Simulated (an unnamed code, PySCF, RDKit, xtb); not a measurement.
# Solving C3H9ClSn, step by step, part 2 of 2

Task: start from the formula C3H9ClSn, draw up candidate structures, narrow them down in stages, and characterise the one that lies lowest at 298.15 K.

xtb, the unnamed code and PySCF; isolated molecules.

## 10. c578a at MP2/def2-TZVPP

The input, input.yaml:

```yaml
crystal:
  periodic: [false, false, false]
  atoms:
    - symbol: C
      position_ang: [-1.316334, 0.906460, 0.711615]
    - symbol: C
      position_ang: [1.983986, -0.164456, 1.723271]
    - symbol: C
      position_ang: [0.974050, -0.445677, -1.735113]
    - symbol: Cl
      position_ang: [1.596242, 2.833089, -0.294892]
    - symbol: Sn
      position_ang: [0.750788, 0.629414, 0.130753]
    - symbol: H
      position_ang: [-1.363726, 1.528435, 1.625282]
    - symbol: H
      position_ang: [-1.864462, 1.414287, -0.104196]
    - symbol: H
      position_ang: [-1.785639, -0.076671, 0.912358]
    - symbol: H
      position_ang: [1.893951, 0.480823, 2.617359]
    - symbol: H
      position_ang: [1.655124, -1.191289, 1.977352]
    - symbol: H
      position_ang: [3.040404, -0.188644, 1.395738]
    - symbol: H
      position_ang: [0.390831, 0.061653, -2.526543]
    - symbol: H
      position_ang: [0.606411, -1.483946, -1.617048]
    - symbol: H
      position_ang: [2.041570, -0.465817, -2.024751]
basis:
  gaussian:
    orbitals: def2-TZVPP
magnetization:
  spin_polarized: false
correlation:
  method: mp2
  frozen_orbitals: {C: 1, Sn: 4, Cl: 5, H: 0}
```

Launch:

```bash
$ dft run input.yaml --threads 2 --pin off --max-ram 4350MiB --events-out events.jsonl --progress --plain --runs-dir runs
```

The log of the run:

```text
Warning: RAYON_NUM_THREADS=2 ignored (pool sized by the plan → 2); use --threads N
Functional definition: HF
  name "HF"
  exchange = exact_x
  correlation = 0
1953 factors; integrals over basis functions are off by at most 1.3e-3 eV
mean field evaluation 1: about -21542.0133 eV, gradient 3.9e1 eV
mean field evaluation 2: about -21542.1712 eV, gradient 3.9e1 eV
mean field evaluation 4: about -21546.1680 eV, gradient 3.5e0 eV
mean field evaluation 8: about -21546.2219 eV, gradient 1.9e-1 eV
mean field -21546.22203980 eV, -791.8090554089 hartree, gradient 4.6e-6 eV, S^2 0.000000; 0 other end points of the search recorded, 0 dependent functions left out
12 core orbitals not correlated: weight in the atoms' cores, before any rotation towards them, 1.000 or more for the frozen orbitals, at most 0.000 for the correlated occupied ones
reference -21546.22203980 eV, -791.8090554089 hartree; 21, 21 occupied and 278, 278 virtual orbitals, 1953 factors
second order -28.84829664 eV of doubles, -0.00000000 eV of singles
Total energy: -21575.07033644 eV, -792.8692107563 hartree
```

Wall time 13 s (2 threads of Arm Neoverse V1, shared host); peak memory 0.96 GiB.

## 11. c729a at CCSD(T)/def2-SVP

The input, input.yaml:

```yaml
crystal:
  periodic: [false, false, false]
  atoms:
    - symbol: C
      position_ang: [-1.650010, -0.998076, -1.424500]
    - symbol: C
      position_ang: [-1.451822, -0.115076, -2.656805]
    - symbol: C
      position_ang: [1.743077, 1.209473, -1.546378]
    - symbol: Cl
      position_ang: [-1.365397, 2.613809, -0.309149]
    - symbol: Sn
      position_ang: [-0.266605, 1.657292, -2.213179]
    - symbol: H
      position_ang: [-0.686995, -1.393488, -1.039469]
    - symbol: H
      position_ang: [-2.127698, -0.433839, -0.597897]
    - symbol: H
      position_ang: [-2.295072, -1.873107, -1.651997]
    - symbol: H
      position_ang: [-0.934307, -0.652933, -3.479153]
    - symbol: H
      position_ang: [-2.417793, 0.248785, -3.062576]
    - symbol: H
      position_ang: [-0.312799, 2.879361, -3.444513]
    - symbol: H
      position_ang: [2.205821, 2.123341, -1.129190]
    - symbol: H
      position_ang: [2.350010, 0.843840, -2.397489]
    - symbol: H
      position_ang: [1.700159, 0.430537, -0.761854]
basis:
  gaussian: {orbitals: def2-SVP}
correlation: {method: ccsd_t, frozen_orbitals: {C: 1, Sn: 4, Cl: 5, H: 0}}
```

Launch:

```bash
$ dft run input.yaml --threads 2 --pin off --max-ram 4350MiB --events-out events.jsonl --progress --plain --runs-dir runs
```

The log of the run, shortened:

```text
Warning: RAYON_NUM_THREADS=2 ignored (pool sized by the plan → 2); use --threads N
[... 2 set-up lines as earlier in the session ...]
[...]
1413 factors; integrals over basis functions are off by at most 9.6e-4 eV
[...]
mean field -21537.69300789 eV, -791.4956192672 hartree, gradient 1.7e-6 eV, S^2 0.000000; 0 other end points of the search recorded, 0 dependent functions left out
12 core orbitals not correlated: weight in the atoms' cores, before any rotation towards them, 1.000 or more for the frozen orbitals, at most 0.000 for the correlated occupied ones
reference -21537.69300789 eV, -791.4956192672 hartree; 21, 21 occupied and 98, 98 virtual orbitals, 1413 factors
second order -18.62289772 eV of doubles, -0.00000000 eV of singles
cycle   1  -19.90710148 eV  change    -1.3e0 eV  update   9.2e-2
[...]
cycle   8  -20.51944167 eV  change   -1.8e-5 eV  update   2.5e-5
perturbative correction -0.57859180 eV, -0.0212628566 hartree
Total energy: -21558.79104136 eV, -792.2709576964 hartree
```

Run time: 40 s. Hardware: 2 threads of Arm Neoverse V1, shared host; peak memory 0.96 GiB.

## 12. The ranking

Energies in kcal/mol from c578a; G adds the thermal terms to the CCSD(T)/def2-SVP + MP2/def2-TZVPP - MP2/def2-SVP energy. The columns left of the relaxed level are at the tight-binding geometries.

```csv
label,SMILES,spin,GFN2-xTB,HF/STO-3G,r2SCAN-D4/def2-SVP,PBE-D3(BJ)/def2-SVP,HF/def2-SVP,MP2/def2-SVP,CCSD(T)/def2-SVP + MP2/def2-TZVPP - MP2/def2-SVP,G,share at equilibrium,T1
c578a,[CH3][Sn]([CH3])([CH3])[Cl],singlet,0.0,0.0,0.0,0.0,0.0,0.0,0.0,0.0,100.0 %,0.008
c729a,C[CH2][Sn@H]([CH3])[Cl],singlet,-7.2,12.6,7.6,6.9,7.4,7.7,10.6,10.7,< 0.1 %,0.008
c729c,C[CH2][Sn@H]([CH3])[Cl],singlet,-7.1,12.4,7.5,7.0,7.3,7.7,10.7,10.7,< 0.1 %,0.008
```

Lowest found: c578a, `[CH3][Sn]([CH3])([CH3])[Cl]`, a singlet of point group C3v. Bond lengths: C1–Sn5 2.165 Å, C2–Sn5 2.165 Å, C3–Sn5 2.165 Å, Cl4–Sn5 2.398 Å, C1–H6 1.106 Å, C1–H7 1.106 Å, C1–H8 1.108 Å, C2–H9 1.106 Å, C2–H10 1.108 Å, C2–H11 1.106 Å, C3–H12 1.106 Å, C3–H13 1.108 Å, C3–H14 1.106 Å. Some angles: C1–Sn5–C2 113.2°, C1–Sn5–C3 113.2°, C1–Sn5–Cl4 105.5°, C2–Sn5–C3 113.1°, C2–Sn5–Cl4 105.5°, C3–Sn5–Cl4 105.5°, Sn5–C1–H6 109.5°, Sn5–C1–H7 109.5°, Sn5–C1–H8 109.8°, Sn5–C2–H9 109.5°.

```xyz
14

C    -1.3163    0.9065    0.7116
C     1.9840   -0.1645    1.7233
C     0.9740   -0.4457   -1.7351
Cl    1.5962    2.8331   -0.2949
Sn    0.7508    0.6294    0.1308
H    -1.3637    1.5284    1.6253
H    -1.8645    1.4143   -0.1042
H    -1.7856   -0.0767    0.9124
H     1.8940    0.4808    2.6174
H     1.6551   -1.1913    1.9774
H     3.0404   -0.1886    1.3957
H     0.3908    0.0617   -2.5265
H     0.6064   -1.4839   -1.6170
H     2.0416   -0.4658   -2.0248
```

## 13. Density, orbitals and dipole (PBE0/def2-SVPD)

The input, input.yaml:

```yaml
crystal:
  periodic: [false, false, false]
  atoms:
    - symbol: C
      position_ang: [-1.316334, 0.906460, 0.711615]
    - symbol: C
      position_ang: [1.983986, -0.164456, 1.723271]
    - symbol: C
      position_ang: [0.974050, -0.445677, -1.735113]
    - symbol: Cl
      position_ang: [1.596242, 2.833089, -0.294892]
    - symbol: Sn
      position_ang: [0.750788, 0.629414, 0.130753]
    - symbol: H
      position_ang: [-1.363726, 1.528435, 1.625282]
    - symbol: H
      position_ang: [-1.864462, 1.414287, -0.104196]
    - symbol: H
      position_ang: [-1.785639, -0.076671, 0.912358]
    - symbol: H
      position_ang: [1.893951, 0.480823, 2.617359]
    - symbol: H
      position_ang: [1.655124, -1.191289, 1.977352]
    - symbol: H
      position_ang: [3.040404, -0.188644, 1.395738]
    - symbol: H
      position_ang: [0.390831, 0.061653, -2.526543]
    - symbol: H
      position_ang: [0.606411, -1.483946, -1.617048]
    - symbol: H
      position_ang: [2.041570, -0.465817, -2.024751]
basis:
  gaussian: {orbitals: def2-SVPD}
magnetization: {spin_polarized: false, initial_magnetization: 0}
hamiltonian: {xc: pbe0}
output: {forces: true, orbitals: {seedname: orbitals}}
```

Launch:

```bash
$ dft run input.yaml --threads 2 --pin off --max-ram 4350MiB --events-out events.jsonl --progress --plain --runs-dir runs
```

The log of the run, shortened:

```text
Warning: RAYON_NUM_THREADS=2 ignored (pool sized by the plan → 2); use --threads N
Functional definition: PBE0
  name "PBE0"
[...]
1988 factors; integrals over basis functions are off by at most 1.3e-3 eV
[...]
mean field -21599.57203397 eV, -793.7696315327 hartree, gradient 7.1e-5 eV, S^2 0.000000; 0 other end points of the search recorded, 0 dependent functions left out
[...]
reference -21599.57208093 eV, -793.7696332585 hartree; 33, 33 occupied and 158, 158 virtual orbitals, 1988 factors
Total energy: -21599.57208093 eV, -793.7696332585 hartree
Atom 0 at    -1.316334     0.906460     0.711615 Å, force     0.053000     0.035570    -0.018198 eV/Å
Atom 1 at     1.983986    -0.164456     1.723271 Å, force    -0.006672     0.054816    -0.036625 eV/Å
Atom 2 at     0.974050    -0.445677    -1.735113 Å, force     0.011652     0.060218     0.025282 eV/Å
Atom 3 at     1.596242     2.833089    -0.294892 Å, force    -0.025609    -0.066882     0.012958 eV/Å
Atom 4 at     0.750788     0.629414     0.130753 Å, force    -0.103173    -0.268702     0.052093 eV/Å
Atom 5 at    -1.363726     1.528435     1.625282 Å, force    -0.010130    -0.163179    -0.242678 eV/Å
Atom 6 at    -1.864462     1.414287    -0.104196 Å, force     0.126089    -0.132916     0.227861 eV/Å
Atom 7 at    -1.785639    -0.076671     0.912358 Å, force     0.116401     0.267114    -0.050786 eV/Å
Atom 8 at     1.893951     0.480823     2.617359 Å, force     0.039839    -0.182184    -0.225426 eV/Å
Atom 9 at     1.655124    -1.191289     1.977352 Å, force     0.095071     0.273488    -0.060361 eV/Å
Atom 10 at     3.040404    -0.188644     1.395738 Å, force    -0.272204    -0.000250     0.106964 eV/Å
Atom 11 at     0.390831     0.061653    -2.526543 Å, force     0.162486    -0.147842     0.193491 eV/Å
Atom 12 at     0.606411    -1.483946    -1.617048 Å, force     0.100360     0.275118    -0.041474 eV/Å
Atom 13 at     2.041570    -0.465817    -2.024751 Å, force    -0.287109    -0.004367     0.056899 eV/Å
Dipole moment:    -0.263937    -0.687975     0.132811 e Å
```

It took 11 s on 2 threads of Arm Neoverse V1, shared host; peak memory 0.65 GiB.

## 14. Frequencies after a tight-binding relaxation (GFN2-xTB)

The input, start.xyz:

```xyz
14
c578a
C     -1.316334     0.906460     0.711615
C      1.983986    -0.164456     1.723271
C      0.974050    -0.445677    -1.735113
Cl     1.596242     2.833089    -0.294892
Sn     0.750788     0.629414     0.130753
H     -1.363726     1.528435     1.625282
H     -1.864462     1.414287    -0.104196
H     -1.785639    -0.076671     0.912358
H      1.893951     0.480823     2.617359
H      1.655124    -1.191289     1.977352
H      3.040404    -0.188644     1.395738
H      0.390831     0.061653    -2.526543
H      0.606411    -1.483946    -1.617048
H      2.041570    -0.465817    -2.024751
```

Launch:

```bash
$ xtb start.xyz --gfn 2 --ohess tight
```

The log of the run, shortened:

```text
* xtb version 6.7.1
[...]
          :  # basis functions                  41          :
[...]
          :  # electrons                        32          :
[...]
          :  Hamiltonian                  GFN2-xTB          :
[...]
          :  net charge                          0          :
          :  unpaired electrons                  0          :
[...]
   *** convergence criteria satisfied after 15 iterations ***
[...]
   *** GEOMETRY OPTIMIZATION CONVERGED AFTER 9 ITERATIONS ***
[...]
   *** convergence criteria satisfied after 3 iterations ***
[...]
         ::                     SUMMARY                     ::
         :::::::::::::::::::::::::::::::::::::::::::::::::::::
         :: total energy             -17.647968222327 Eh    ::
         :: gradient norm              0.000041714666 Eh/a0 ::
         :: HOMO-LUMO gap              4.120183085951 eV    ::
         ::.................................................::
         :: SCC energy               -17.818360869975 Eh    ::
         :: -> isotropic ES            0.010952286966 Eh    ::
         :: -> anisotropic ES          0.004570720793 Eh    ::
         :: -> anisotropic XC          0.009633544817 Eh    ::
         :: -> dispersion             -0.008665127118 Eh    ::
         :: repulsion energy           0.170392647648 Eh    ::
         :: add. restraining           0.000000000000 Eh    ::
         :: total charge               0.000000000000 e     ::
         :::::::::::::::::::::::::::::::::::::::::::::::::::::
[...]
        16        2.0000           -0.4003379             -10.8937 (HOMO)
        17                         -0.2489238              -6.7736 (LUMO)
[...]
molecular dipole:
                 x           y           z       tot (Debye)
 q only:       -0.430      -1.121       0.217
   full:       -0.549      -1.430       0.276       3.955
molecular quadrupole (traceless):
[...]
          | TOTAL ENERGY              -17.647968222952 Eh   |
          | TOTAL ENTHALPY            -17.530313311396 Eh   |
          | TOTAL FREE ENERGY         -17.578722170914 Eh   |
          | GRADIENT NORM               0.000042391487 Eh/α |
[...]
```

## 15. Electronic excitations (TD-CAM-B3LYP/def2-SVPD)

An in-house driver calls PySCF's response routines at TD-CAM-B3LYP/def2-SVPD; it has no typed input.

The log of the run:

```text
coarse grid: 52136 points
cycle   1  E = -792.2837410780  dE = -2.196e+01  |g| = 2.748e+00  |ddm| = 1.242e+01
cycle   2  E = -792.2961300294  dE = -1.239e-02  |g| = 3.017e+00  |ddm| = 1.294e+01
cycle   3  E = -793.9756056052  dE = -1.679e+00  |g| = 1.007e-01  |ddm| = 5.375e+00
cycle   4  E = -793.9793727434  dE = -3.767e-03  |g| = 4.681e-02  |ddm| = 3.796e-01
cycle   5  E = -793.9800075123  dE = -6.348e-04  |g| = 1.642e-02  |ddm| = 9.220e-02
cycle   6  E = -793.9800846352  dE = -7.712e-05  |g| = 3.586e-03  |ddm| = 2.488e-02
cycle   7  E = -793.9800898193  dE = -5.184e-06  |g| = 5.361e-04  |ddm| = 1.282e-02
final grid: 107768 points
cycle   8  E = -793.9801249095  dE = -1.146e-07  |g| = 3.877e-04  |ddm| = 3.124e-03
cycle   9  E = -793.9801249224  dE = -1.285e-08  |g| = 3.387e-04  |ddm| = 1.303e-03
cycle  10  E = -793.9801249535  dE = -3.109e-08  |g| = 2.732e-05  |ddm| = 5.260e-04
cycle  11  E = -793.9801249537  dE = -2.551e-10  |g| = 9.477e-06  |ddm| = 8.932e-05
converged SCF energy = -793.9801249537

Static polarisability (au): isotropic 94.025, principal 93.898 93.904 94.272

Singlet excitations
state   eV       nm        f      main configurations
  1   6.5729    188.6   0.06191   H->L+1 0.59, H->L 0.24
  2   6.5731    188.6   0.06172   H-1->L+1 0.59, H-1->L 0.24
  3   7.1350    173.8   0.12932   H->L 0.31, H-1->L 0.30, H->L+1 0.13
  4   7.1352    173.8   0.12938   H-1->L 0.31, H->L 0.30, H-1->L+1 0.13
  5   7.5993    163.2   0.03931   H-2->L+1 0.53, H-2->L 0.30
  6   7.5996    163.1   0.03948   H-3->L+1 0.53, H-3->L 0.30
  7   8.0861    153.3   0.00000   H->L+2 0.42, H-1->L+3 0.41
  8   8.1057    153.0   0.01187   H->L+3 0.41, H-1->L+2 0.40

Triplet excitations (Tamm-Dancoff, eV): 6.0019 6.0022 6.6248
```

The roots found:

```csv
excited state,energy (eV),strength
1,6.573,0.0619
2,6.573,0.0617
3,7.135,0.1293
4,7.135,0.1294
5,7.599,0.0393
6,7.600,0.0395
7,8.086,0.0000
8,8.106,0.0119
```

## 16. The cation at the same geometry (PBE0/def2-SVPD)

The input, input.yaml:

```yaml
crystal:
  periodic: [false, false, false]
  atoms:
    - {symbol: C, position_ang: [-1.316334, 0.906460, 0.711615]}
    - {symbol: C, position_ang: [1.983986, -0.164456, 1.723271]}
    - {symbol: C, position_ang: [0.974050, -0.445677, -1.735113]}
    - {symbol: Cl, position_ang: [1.596242, 2.833089, -0.294892]}
    - {symbol: Sn, position_ang: [0.750788, 0.629414, 0.130753]}
    - {symbol: H, position_ang: [-1.363726, 1.528435, 1.625282]}
    - {symbol: H, position_ang: [-1.864462, 1.414287, -0.104196]}
    - {symbol: H, position_ang: [-1.785639, -0.076671, 0.912358]}
    - {symbol: H, position_ang: [1.893951, 0.480823, 2.617359]}
    - {symbol: H, position_ang: [1.655124, -1.191289, 1.977352]}
    - {symbol: H, position_ang: [3.040404, -0.188644, 1.395738]}
    - {symbol: H, position_ang: [0.390831, 0.061653, -2.526543]}
    - {symbol: H, position_ang: [0.606411, -1.483946, -1.617048]}
    - {symbol: H, position_ang: [2.041570, -0.465817, -2.024751]}
basis:
  gaussian:
    orbitals: def2-SVPD
hamiltonian:
  xc: {name: PBE0}
total_charge: 1
magnetization:
  spin_polarized: true
  initial_magnetization: 1
```

Launch:

```bash
$ dft run input.yaml --threads 2 --pin off --max-ram 4350MiB --events-out events.jsonl --progress --plain --runs-dir runs
```

The log of the run, shortened:

```text
Warning: RAYON_NUM_THREADS=2 ignored (pool sized by the plan → 2); use --threads N
[... 2 set-up lines as earlier in the session ...]
[...]
1784 factors; their error is unknown
[...]
mean field -21589.81984456 eV, -793.4112451822 hartree, gradient 1.9e-6 eV, S^2 0.758232; 12 other end points of the search recorded, 0 dependent functions left out
reference -21589.81988994 eV, -793.4112468497 hartree; 33, 32 occupied and 158, 159 virtual orbitals, 1784 factors
Total energy: -21589.81988994 eV, -793.4112468497 hartree
```

Run time: 1.9 min. Hardware: 2 threads of Arm Neoverse V1, shared host; peak memory 1.2 GiB.

Difference from the parent: 9.75 eV.

## 17. The anion at the same geometry (PBE0/def2-SVPD)

Changes to input.yaml since step 16:

```diff
@@ -21,4 +21,6 @@
 hamiltonian:
-  xc: {name: PBE0}
-total_charge: 1
+  xc: pbe0
+scf:
+  lower_state_search: off
+total_charge: -1
 magnetization:
```

Launch:

```bash
$ dft run input.yaml --threads 2 --pin off --max-ram 4350MiB --events-out events.jsonl --progress --plain --runs-dir runs
```

The log of the run, shortened:

```text
Warning: RAYON_NUM_THREADS=2 ignored (pool sized by the plan → 2); use --threads N
[... 2 set-up lines as earlier in the session ...]
[...]
1784 factors; their error is unknown
[...]
mean field -21598.75686994 eV, -793.7396748070 hartree, gradient 4.3e-6 eV, S^2 0.750573; 0 other end points of the search recorded, 0 dependent functions left out
reference -21598.75692180 eV, -793.7396767129 hartree; 34, 33 occupied and 157, 158 virtual orbitals, 1784 factors
Total energy: -21598.75692180 eV, -793.7396767129 hartree
Checks for a lower state left out: stability, starts, cluster_reference, orbital_swaps, neighbouring_geometries, increment
```

It took 10 s on 2 threads of Arm Neoverse V1, shared host; peak memory 0.73 GiB.

Parent less the species with the added electron: -0.82 eV. The extra electron isn't bound at this geometry, so the number measures the basis, not the molecule.

## 18. The triplet at the same geometry (PBE0/def2-SVPD)

Changes to input.yaml since step 17:

```diff
@@ -18,11 +18,4 @@
 basis:
-  gaussian:
-    orbitals: def2-SVPD
-hamiltonian:
-  xc: pbe0
-scf:
-  lower_state_search: off
-total_charge: -1
-magnetization:
-  spin_polarized: true
-  initial_magnetization: 1
+  gaussian: {orbitals: def2-SVPD}
+magnetization: {spin_polarized: true, initial_magnetization: 2}
+hamiltonian: {xc: pbe0}
```

Launch:

```bash
$ dft run input.yaml --threads 2 --pin off --max-ram 4350MiB --events-out events.jsonl --progress --plain --runs-dir runs
```

The log of the run, shortened:

```text
Warning: RAYON_NUM_THREADS=2 ignored (pool sized by the plan → 2); use --threads N
[... 2 set-up lines as earlier in the session ...]
[...]
1784 factors; their error is unknown
[...]
mean field -21593.60694878 eV, -793.5504186953 hartree, gradient 2.6e-6 eV, S^2 2.009904; 18 other end points of the search recorded, 0 dependent functions left out
reference -21593.60700761 eV, -793.5504208573 hartree; 34, 32 occupied and 157, 159 virtual orbitals, 1784 factors
Total energy: -21593.60700761 eV, -793.5504208573 hartree
```

Wall time 3.2 min (2 threads of Arm Neoverse V1, shared host); peak memory 1.2 GiB.

It lies 5.97 eV above the singlet.

## 19. Outcome

What follows sums up all 2 parts.

```
                                                      quantity                                                                     value
                                        lowest structure found                                 [CH3][Sn]([CH3])([CH3])[Cl], singlet, C3v
                                                 next finalist               C[CH2][Sn@H]([CH3])[Cl], singlet, 10.7 kcal/mol higher in G
                     share at equilibrium, among the finalists                                                                   100.0 %
                                                        funnel  38 starts, 37 minima at GFN2-xTB, 13 screening runs, 6 relaxed, 3 ranked
harmonic wavenumbers, lowest and highest (PBE-D3(BJ)/def2-SVP)                                                          52 and 3114 cm⁻¹
                           rotational constants, same geometry                                            0.07791, 0.05336, 0.05336 cm⁻¹
                                dipole moment (PBE0/def2-SVPD)                                                                    3.60 D
                                  HOMO energy (PBE0/def2-SVPD)                                                                  -7.95 eV
                                  LUMO energy (PBE0/def2-SVPD)                                                                  -0.32 eV
                                HOMO–LUMO gap (PBE0/def2-SVPD)                                                                   7.63 eV
                    lowest excitation (TD-CAM-B3LYP/def2-SVPD)                                                       6.57 eV (f = 0.062)
           lowest triplet excitation, same level, Tamm-Dancoff                                                                   6.00 eV
                                    vertical ionisation energy                                                                   9.75 eV
                                    vertical electron affinity                        -0.82 eV (unbound: the value depends on the basis)
                                 vertical triplet less singlet                                                                  +5.97 eV
```

**Reading.** The search ends on `[CH3][Sn]([CH3])([CH3])[Cl]`. Among the finalists first place is clear (10.7 kcal/mol); structures outside the list aren't covered. HF/STO-3G, r2SCAN-D4/def2-SVP, PBE-D3(BJ)/def2-SVP, HF/def2-SVP and MP2/def2-SVP already put its bonding pattern lowest among the structures in one piece; GFN2-xTB favours the singlet C[CH](C)[SnH2][Cl] (c296a, not a finalist). Spin-orbit coupling, which matters for elements this heavy, is left out. 3 minima inside the window were never screened. Lowest found is not proven lowest: the search is finite, and each finalist counts with one conformer. Patterns outside the rules of the enumeration were met only by chance. The lowest isomer need not be the one that is made and kept in a bottle, which depends on barriers.
